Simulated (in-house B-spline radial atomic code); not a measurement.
# Ac¹⁰⁺: ionisation energy by several methods

How far do functionals differ on the ionisation energy of Ac¹⁰⁺? Each run solves Ac¹⁰⁺ and then the next ion ([Xe] 4f14 5d10).

Method: scalar-relativistic (X2C), several functionals, spin-polarised; spherical all-electron atom at the radial basis limit. Code: in-house B-spline radial atomic code version 1.

## Step 1: Starting point

* element: actinium (Z = 89)
* charge: +10
* electrons: 79
* configuration: [Xe] 4f14 5d10 6s1
* nucleus: Fermi, rms radius 5.670 fm

Outer shells as boxes (Hund's rule):

[Xe] 4f14 5d10 6s1
```
[Xe] core
4f [↑↓][↑↓][↑↓][↑↓][↑↓][↑↓][↑↓]
5d [↑↓][↑↓][↑↓][↑↓][↑↓]
6s [↑ ]
```

Where spins are not typed, each open shell is filled with up spins first.

## Step 2: M06-2X, a global hybrid

Input settings:

```ini
Z = 89
electrons = 79.0
configuration = [Xe] 4f14 5d10 6s1
hamiltonian = x2c
method = m062x
spin_polarised = True
nucleus = fermi
rms_radius = 5.669742287528599
mass_number = 227
atomic_mass = 227.027750594
speed_of_light = 137.035999084
```

The program writes no log. Results of the run, from its result record (rounded, main fields):

```text
{
  "status": "converged",
  "warnings": ["restarted with heavier damping"],
  "scf [iteration, energy, orbital gradient]": [
    [1, -25690.7880458, 0.332],
    [2, -25690.8153837, 0.00546],
    [3, -25690.8155901, 0.00365],
    [4, -25690.8156774, 0.0026],
    [5, -25690.8157146, 0.00188],
    [6, -25690.8157308, 0.00137],
    [7, -25690.8157381, 0.00101],
    [8, -25690.8157416, 0.000747],
    [9, -25690.8157434, 0.00056],
    [10, -25690.8157444, 0.000473],
    [11, -25690.815745, 0.000422],
    [12, -25690.8157454, 0.000385],
    [13, -25690.8157457, 0.000362],
    [14, -25690.8157459, 0.00035],
    [15, -25690.8157461, 0.000345],
    [16, -25690.8157462, 0.000343],
    [17, -25690.8157469, 0.000335],
    [18, -25690.8157472, 0.00025],
    [19, -25690.8157478, 6.68e-05],
    [20, -25690.8157479, 3.74e-05],
    [21, -25690.8157479, 1.14e-05],
    [22, -25690.8157479, 5.21e-06],
    [23, -25690.8157479, 1.04e-05],
    [24, -25690.8157479, 5.58e-06],
    [25, -25690.8157479, 7.5e-07]
  ],
  "energy [hartree]": {"total": -25690.8157479, "kinetic": 30949.7350004, "nuclear": -65482.4545982, "coulomb": 9297.13030468, "exact_exchange": -240.770732484, "xc": -214.455722306},
  "orbitals [hartree, bohr; first row names the columns]": [
    ["name", "occ", "eps", "<r>", "<r^2>", "<1/r>", "r_max"],
    ["1s up", 1.0, -3936.506, 0.013411, 0.00025836, 132.4, 0.0075523],
    ["1s down", 1.0, -3936.498, 0.013411, 0.00025836, 132.4, 0.0075523],
    ["2s up", 1.0, -733.11067, 0.05924, 0.0042291, 31.506, 0.050591],
    ["2s down", 1.0, -733.10336, 0.059241, 0.0042292, 31.506, 0.050592],
    ["2p up", 3.0, -621.40107, 0.054827, 0.0037, 23.699, 0.042176],
    ["2p down", 3.0, -621.39858, 0.054827, 0.0037, 23.699, 0.042176],
    ["3s up", 1.0, -187.76302, 0.15476, 0.027561, 11.163, 0.14375],
    ["3s down", 1.0, -187.75493, 0.15476, 0.027562, 11.162, 0.14376],
    ["3p up", 3.0, -156.20068, 0.1577, 0.028972, 9.1328, 0.14494],
    ["3p down", 3.0, -156.19708, 0.1577, 0.028972, 9.1329, 0.14494],
    ["3d up", 5.0, -125.28889, 0.14417, 0.024318, 8.3113, 0.1185],
    ["3d down", 5.0, -125.28669, 0.14417, 0.024318, 8.3113, 0.1185],
    ["4s up", 1.0, -50.935177, 0.33806, 0.1292, 4.687, 0.32109],
    ["4s down", 1.0, -50.924728, 0.3381, 0.12923, 4.6861, 0.32112],
    ["4p up", 3.0, -40.483542, 0.36129, 0.14846, 3.9599, 0.34002],
    ["4p down", 3.0, -40.478585, 0.36126, 0.14844, 3.9604, 0.34001],
    ["4d up", 5.0, -28.869272, 0.37707, 0.16383, 3.5238, 0.34463],
    ["4d down", 5.0, -28.865665, 0.37704, 0.1638, 3.5242, 0.34461],
    ["5s up", 1.0, -14.958034, 0.71124, 0.56582, 2.0367, 0.67313],
    ["5s down", 1.0, -14.931259, 0.71184, 0.56668, 2.0335, 0.67367],
    ["5p up", 3.0, -11.645828, 0.79616, 0.7113, 1.7174, 0.74314],
    ["5p down", 3.0, -11.628583, 0.79439, 0.70788, 1.7211, 0.74283],
    ["4f up", 7.0, -16.535759, 0.37803, 0.16794, 3.1572, 0.30148],
    ["4f down", 7.0, -16.533111, 0.37801, 0.16791, 3.1573, 0.30147],
    ["5d up", 5.0, -7.8393156, 0.93468, 0.98686, 1.4105, 0.84942],
    ["5d down", 5.0, -7.8177896, 0.93273, 0.98327, 1.4146, 0.84827],
    ["6s up", 1.0, -5.87551, 1.4377, 2.2903, 0.94658, 1.3859]
  ],
  "sum_r [bohr^k]": {"-1": 772.2743, "1": 32.04786, "2": 23.17252},
  "radius_at_0.001 [bohr]": 2.487,
  "radius_enclosing [bohr]": {"0.5": 0.3026, "0.9": 0.9138, "0.99": 1.554},
  "slater [hartree]": {
    "F0(5d up,5d up)": 0.96072,
    "F2(5d up,5d up)": 0.51213,
    "F4(5d up,5d up)": 0.34936,
    "F0(5d up,5d down)": 0.96177,
    "F2(5d up,5d down)": 0.51259,
    "F4(5d up,5d down)": 0.34969,
    "F0(5d up,6s up)": 0.72059,
    "G2(5d up,6s up)": 0.13502,
    "F0(5d down,5d down)": 0.96283,
    "F2(5d down,5d down)": 0.51305,
    "F4(5d down,5d down)": 0.35003,
    "F0(5d down,6s up)": 0.7209,
    "F0(6s up,6s up)": 0.6237
  },
  "ionisation_energy [hartree]": 6.00189315
}
```

Wall time 3.5 s (1 thread, shared host).

The run also solves the next ion with the same method; the record keeps the difference, ionisation_energy. radius_at_0.001 is where the density falls to 0.001 electrons per bohr³. Meta-GGA runs start from a PBE run whose iterations are not counted.

Radial density 4πr²n(r) and radial functions P(r) = rR(r):

```csv
r (bohr),4πr²n,5d down,6s up
0.00153,49.24,0.0001,0.1152
0.00234,73.55,0.0002,0.1384
0.00359,102.3,0.0007,0.1578
0.00550,127.0,0.0022,0.1633
0.00842,134.7,0.0064,0.1391
0.0129,120.8,0.0183,0.0666
0.0197,112.4,0.0495,-0.0577
0.0302,146.3,0.1229,-0.1880
0.0463,172.3,0.2619,-0.1914
0.0709,138.2,0.4298,0.0445
0.109,159.3,0.4220,0.2968
0.166,130.3,-0.0236,0.0426
0.255,105.6,-0.6201,-0.4126
0.390,93.56,-0.3488,0.0574
0.597,38.22,0.7572,0.6023
0.915,25.38,1.1895,-0.3051
1.40,5.556,0.5991,-1.0348
2.15,0.3200,0.0991,-0.4665
3.29,0.002086,0.0033,-0.0444
5.03,2.820e-07,0.0000,-0.0005
```

Clear maxima of the radial density (full grid of the record): 0.0084, 0.046, 0.13, 0.32 bohr.

X-ray form factor of the spherical density:

```csv
sinθ/λ (1/Å),f (electrons)
0,79.000
0.1,77.337
0.2,72.835
0.3,66.661
0.4,60.048
0.6,48.461
0.8,40.088
1,33.919
1.4,24.794
1.8,18.817
2.5,13.857
4,8.252
6,4.925
```

## Step 3: SCAN, a meta-GGA

The settings differ from step 2 so:

```diff
@@ -4,3 +4,3 @@
 hamiltonian = x2c
-method = m062x
+method = scan,scan
 spin_polarised = True
```

Main fields:

```text
{
  "status": "converged",
  "iterations": 9,
  "energy [hartree]": {"total": -25689.1474048, "kinetic": 30946.8265979, "nuclear": -65477.3260577, "coulomb": 9294.90151142, "xc": -453.549456441},
  "orbitals [hartree, bohr; first row names the columns]": [
    ["name", "occ", "eps", "<r>"],
    ["1s up", 1.0, -3924.6546, 0.013412],
    ["1s down", 1.0, -3924.6489, 0.013412],
    ["2s up", 1.0, -729.455, 0.059198],
    ["2s down", 1.0, -729.45211, 0.059198],
    ["2p up", 3.0, -617.76101, 0.054824],
    ["2p down", 3.0, -617.75821, 0.054824],
    ["3s up", 1.0, -186.14503, 0.1545],
    ["3s down", 1.0, -186.14336, 0.1545],
    ["3p up", 3.0, -154.54556, 0.15758],
    ["3p down", 3.0, -154.54363, 0.15758],
    ["3d up", 5.0, -123.70305, 0.14422],
    ["3d down", 5.0, -123.70059, 0.14422],
    ["4s up", 1.0, -50.171563, 0.33743],
    ["4s down", 1.0, -50.169823, 0.33744],
    ["4p up", 3.0, -39.716704, 0.36059],
    ["4p down", 3.0, -39.714964, 0.36059],
    ["4d up", 5.0, -28.115482, 0.37707],
    ["4d down", 5.0, -28.112393, 0.37706],
    ["5s up", 1.0, -14.495308, 0.71423],
    ["5s down", 1.0, -14.496775, 0.71461],
    ["5p up", 3.0, -11.30422, 0.79659],
    ["5p down", 3.0, -11.305044, 0.7962],
    ["4f up", 7.0, -15.944476, 0.37847],
    ["4f down", 7.0, -15.939757, 0.37842],
    ["5d up", 5.0, -7.6334107, 0.93489],
    ["5d down", 5.0, -7.6185256, 0.93016],
    ["6s up", 1.0, -5.7387327, 1.4465]
  ],
  "sum_r [bohr^k]": {"-1": 772.2096, "1": 32.05707, "2": 23.18655},
  "ionisation_energy [hartree]": 5.98100068
}
```

It took 0.49 s on 1 thread, shared host.

## Step 4: ωB97X, a range-separated hybrid

The settings differ from step 3 so:

```diff
@@ -4,3 +4,3 @@
 hamiltonian = x2c
-method = scan,scan
+method = wb97x
 spin_polarised = True
```

Main fields:

```text
{
  "status": "converged",
  "iterations": 10,
  "energy [hartree]": {"total": -25689.7327175, "kinetic": 30951.9435639, "nuclear": -65483.2402538, "coulomb": 9295.69361267, "exact_exchange": -81.4983482984, "xc": -372.631291981},
  "orbitals [hartree, bohr; first row names the columns]": [
    ["name", "occ", "eps", "<r>"],
    ["1s up", 1.0, -3925.7468, 0.013409],
    ["1s down", 1.0, -3925.7414, 0.013409],
    ["2s up", 1.0, -729.66821, 0.059211],
    ["2s down", 1.0, -729.66514, 0.059212],
    ["2p up", 3.0, -618.07422, 0.054829],
    ["2p down", 3.0, -618.07234, 0.054829],
    ["3s up", 1.0, -186.22819, 0.15458],
    ["3s down", 1.0, -186.22479, 0.15458],
    ["3p up", 3.0, -154.7328, 0.15761],
    ["3p down", 3.0, -154.7306, 0.15761],
    ["3d up", 5.0, -124.03922, 0.14415],
    ["3d down", 5.0, -124.03747, 0.14415],
    ["4s up", 1.0, -50.260619, 0.33754],
    ["4s down", 1.0, -50.25544, 0.33755],
    ["4p up", 3.0, -39.855953, 0.36078],
    ["4p down", 3.0, -39.852208, 0.36076],
    ["4d up", 5.0, -28.335301, 0.37692],
    ["4d down", 5.0, -28.331577, 0.37689],
    ["5s up", 1.0, -14.679816, 0.71357],
    ["5s down", 1.0, -14.668368, 0.71389],
    ["5p up", 3.0, -11.481215, 0.79729],
    ["5p down", 3.0, -11.472397, 0.79634],
    ["4f up", 7.0, -16.19063, 0.37814],
    ["4f down", 7.0, -16.187022, 0.37811],
    ["5d up", 5.0, -7.8057557, 0.93436],
    ["5d down", 5.0, -7.7914619, 0.9313],
    ["6s up", 1.0, -5.8704486, 1.4353]
  ],
  "sum_r [bohr^k]": {"-1": 772.3106, "1": 32.04502, "2": 23.14798},
  "ionisation_energy [hartree]": 5.95940713
}
```

Wall time 2.2 s (1 thread, shared host).

## Step 5: B97-1, a global hybrid

The settings differ from step 4 so:

```diff
@@ -4,3 +4,3 @@
 hamiltonian = x2c
-method = wb97x
+method = b97_1
 spin_polarised = True
```

Main fields:

```text
{
  "status": "converged",
  "iterations": 9,
  "energy [hartree]": {"total": -25688.0730367, "kinetic": 30946.89209, "nuclear": -65477.5895172, "coulomb": 9295.05342693, "exact_exchange": -93.6349102366, "xc": -358.794126161},
  "orbitals [hartree, bohr; first row names the columns]": [
    ["name", "occ", "eps", "<r>"],
    ["1s up", 1.0, -3926.7969, 0.01341],
    ["1s down", 1.0, -3926.7911, 0.01341],
    ["2s up", 1.0, -730.1158, 0.059214],
    ["2s down", 1.0, -730.11229, 0.059214],
    ["2p up", 3.0, -618.4495, 0.054832],
    ["2p down", 3.0, -618.44753, 0.054832],
    ["3s up", 1.0, -186.39314, 0.15459],
    ["3s down", 1.0, -186.38918, 0.15459],
    ["3p up", 3.0, -154.86015, 0.15762],
    ["3p down", 3.0, -154.85777, 0.15762],
    ["3d up", 5.0, -124.1233, 0.14416],
    ["3d down", 5.0, -124.12147, 0.14416],
    ["4s up", 1.0, -50.266966, 0.33759],
    ["4s down", 1.0, -50.260942, 0.33761],
    ["4p up", 3.0, -39.843483, 0.36085],
    ["4p down", 3.0, -39.839525, 0.36083],
    ["4d up", 5.0, -28.300309, 0.37697],
    ["4d down", 5.0, -28.296611, 0.37695],
    ["5s up", 1.0, -14.609639, 0.71336],
    ["5s down", 1.0, -14.595942, 0.71356],
    ["5p up", 3.0, -11.393117, 0.79695],
    ["5p down", 3.0, -11.382291, 0.79594],
    ["4f up", 7.0, -16.125297, 0.37815],
    ["4f down", 7.0, -16.121855, 0.37811],
    ["5d up", 5.0, -7.7025024, 0.93454],
    ["5d down", 5.0, -7.685833, 0.93265],
    ["6s up", 1.0, -5.772722, 1.4417]
  ],
  "sum_r [bohr^k]": {"-1": 772.2296, "1": 32.05762, "2": 23.18771},
  "ionisation_energy [hartree]": 5.98726675
}
```

Wall time 0.46 s (1 thread, shared host).

## Step 6: CAM-B3LYP, a range-separated hybrid

The settings differ from step 5 so:

```diff
@@ -4,3 +4,3 @@
 hamiltonian = x2c
-method = b97_1
+method = camb3lyp
 spin_polarised = True
```

Main fields:

```text
{
  "status": "converged",
  "iterations": 9,
  "energy [hartree]": {"total": -25689.494811, "kinetic": 30949.9295787, "nuclear": -65480.1078024, "coulomb": 9294.53761946, "exact_exchange": -91.4207883225, "xc": -362.433418368},
  "orbitals [hartree, bohr; first row names the columns]": [
    ["name", "occ", "eps", "<r>"],
    ["1s up", 1.0, -3926.8641, 0.013409],
    ["1s down", 1.0, -3926.8585, 0.013409],
    ["2s up", 1.0, -730.01802, 0.059211],
    ["2s down", 1.0, -730.01481, 0.059211],
    ["2p up", 3.0, -618.41477, 0.054825],
    ["2p down", 3.0, -618.41295, 0.054825],
    ["3s up", 1.0, -186.36585, 0.15457],
    ["3s down", 1.0, -186.36216, 0.15458],
    ["3p up", 3.0, -154.85469, 0.1576],
    ["3p down", 3.0, -154.85242, 0.1576],
    ["3d up", 5.0, -124.12289, 0.14414],
    ["3d down", 5.0, -124.12113, 0.14414],
    ["4s up", 1.0, -50.307225, 0.33757],
    ["4s down", 1.0, -50.301441, 0.33758],
    ["4p up", 3.0, -39.893202, 0.36079],
    ["4p down", 3.0, -39.889296, 0.36078],
    ["4d up", 5.0, -28.352442, 0.37695],
    ["4d down", 5.0, -28.348783, 0.37693],
    ["5s up", 1.0, -14.667421, 0.71315],
    ["5s down", 1.0, -14.654143, 0.71336],
    ["5p up", 3.0, -11.455378, 0.79704],
    ["5p down", 3.0, -11.443988, 0.7959],
    ["4f up", 7.0, -16.181785, 0.37821],
    ["4f down", 7.0, -16.17832, 0.37818],
    ["5d up", 5.0, -7.7667207, 0.9357],
    ["5d down", 5.0, -7.7488562, 0.93312],
    ["6s up", 1.0, -5.861661, 1.4469]
  ],
  "sum_r [bohr^k]": {"-1": 772.2582, "1": 32.07078, "2": 23.22444},
  "ionisation_energy [hartree]": 6.01190147
}
```

Wall time 2 s (1 thread, shared host).

## Step 7: TPSSh, a global hybrid

The settings differ from step 6 so:

```diff
@@ -4,3 +4,3 @@
 hamiltonian = x2c
-method = camb3lyp
+method = tpssh
 spin_polarised = True
```

Main fields:

```text
{
  "status": "converged",
  "iterations": 8,
  "energy [hartree]": {"total": -25687.1924525, "kinetic": 30945.0966842, "nuclear": -65474.4896145, "coulomb": 9293.73379146, "exact_exchange": -44.5877303885, "xc": -406.945583305},
  "orbitals [hartree, bohr; first row names the columns]": [
    ["name", "occ", "eps", "<r>"],
    ["1s up", 1.0, -3925.5134, 0.013408],
    ["1s down", 1.0, -3925.5082, 0.013408],
    ["2s up", 1.0, -729.05149, 0.059204],
    ["2s down", 1.0, -729.04886, 0.059204],
    ["2p up", 3.0, -617.48163, 0.054821],
    ["2p down", 3.0, -617.47991, 0.054821],
    ["3s up", 1.0, -185.86111, 0.15454],
    ["3s down", 1.0, -185.85846, 0.15454],
    ["3p up", 3.0, -154.37093, 0.15758],
    ["3p down", 3.0, -154.36905, 0.15758],
    ["3d up", 5.0, -123.66285, 0.14416],
    ["3d down", 5.0, -123.66124, 0.14416],
    ["4s up", 1.0, -50.032537, 0.33755],
    ["4s down", 1.0, -50.028633, 0.33756],
    ["4p up", 3.0, -39.635902, 0.36075],
    ["4p down", 3.0, -39.63279, 0.36073],
    ["4d up", 5.0, -28.108134, 0.37702],
    ["4d down", 5.0, -28.104611, 0.377],
    ["5s up", 1.0, -14.49398, 0.71419],
    ["5s down", 1.0, -14.484042, 0.71415],
    ["5p up", 3.0, -11.310991, 0.79739],
    ["5p down", 3.0, -11.30086, 0.79625],
    ["4f up", 7.0, -15.980171, 0.37835],
    ["4f down", 7.0, -15.976302, 0.3783],
    ["5d up", 5.0, -7.6555573, 0.93509],
    ["5d down", 5.0, -7.6356982, 0.93189],
    ["6s up", 1.0, -5.744272, 1.4433]
  ],
  "sum_r [bohr^k]": {"-1": 772.1832, "1": 32.06387, "2": 23.19753},
  "ionisation_energy [hartree]": 5.98240295
}
```

Run time: 0.61 s. Hardware: 1 thread, shared host.

## Step 8: The ladder

| method | rung | total energy (hartree) | ΔSCF (eV) | −ε highest (eV) | ΔSCF less tabulated (eV) |
| --- | --- | --- | --- | --- | --- |
| SCAN | meta-GGA | -25689.1474 | 162.75 | 156.16 (6s up) | +1.65 |
| M06-2X | global hybrid | -25690.8157 | 163.32 | 159.88 (6s up) | +2.22 |
| B97-1 | global hybrid | -25688.0730 | 162.92 | 157.08 (6s up) | +1.82 |
| TPSSh | global hybrid | -25687.1925 | 162.79 | 156.31 (6s up) | +1.69 |
| ωB97X | range-separated hybrid | -25689.7327 | 162.16 | 159.74 (6s up) | +1.06 |
| CAM-B3LYP | range-separated hybrid | -25689.4948 | 163.59 | 159.50 (6s up) | +2.49 |

The tabulated ionisation energy is 161.1 ± 2.4 eV (tabulated theoretical; NIST Atomic Spectra Database). ωB97X comes nearest (+1.06 eV) and CAM-B3LYP is farthest (+2.49 eV, 1.5 %). Mean absolute error by rung (exchange-only levels left out): meta-GGA 1.65 eV, global hybrid 1.91 eV, range-separated hybrid 1.78 eV. The table's own uncertainty exceeds the spread between the methods, so their order is not settled. Relativistic terms that these runs lack can be as large as the gaps between close methods, so the nearest may be so by luck. Spin-orbit coupling is left out. For the semilocal functionals minus the highest level recovers only 96 % of their own ΔSCF value, a mark of self-interaction.

Cost against accuracy (CPU time on one thread of a shared host; * marks runs that also wrote radial tables):

| method | CPU time | miss (eV) |
| --- | --- | --- |
| B97-1 | 0.46 s | +1.82 |
| SCAN* | 0.49 s | +1.65 |
| TPSSh | 0.61 s | +1.69 |
| CAM-B3LYP | 2 s | +2.49 |
| ωB97X | 2.2 s | +1.06 |
| M06-2X* | 3.5 s | +2.22 |
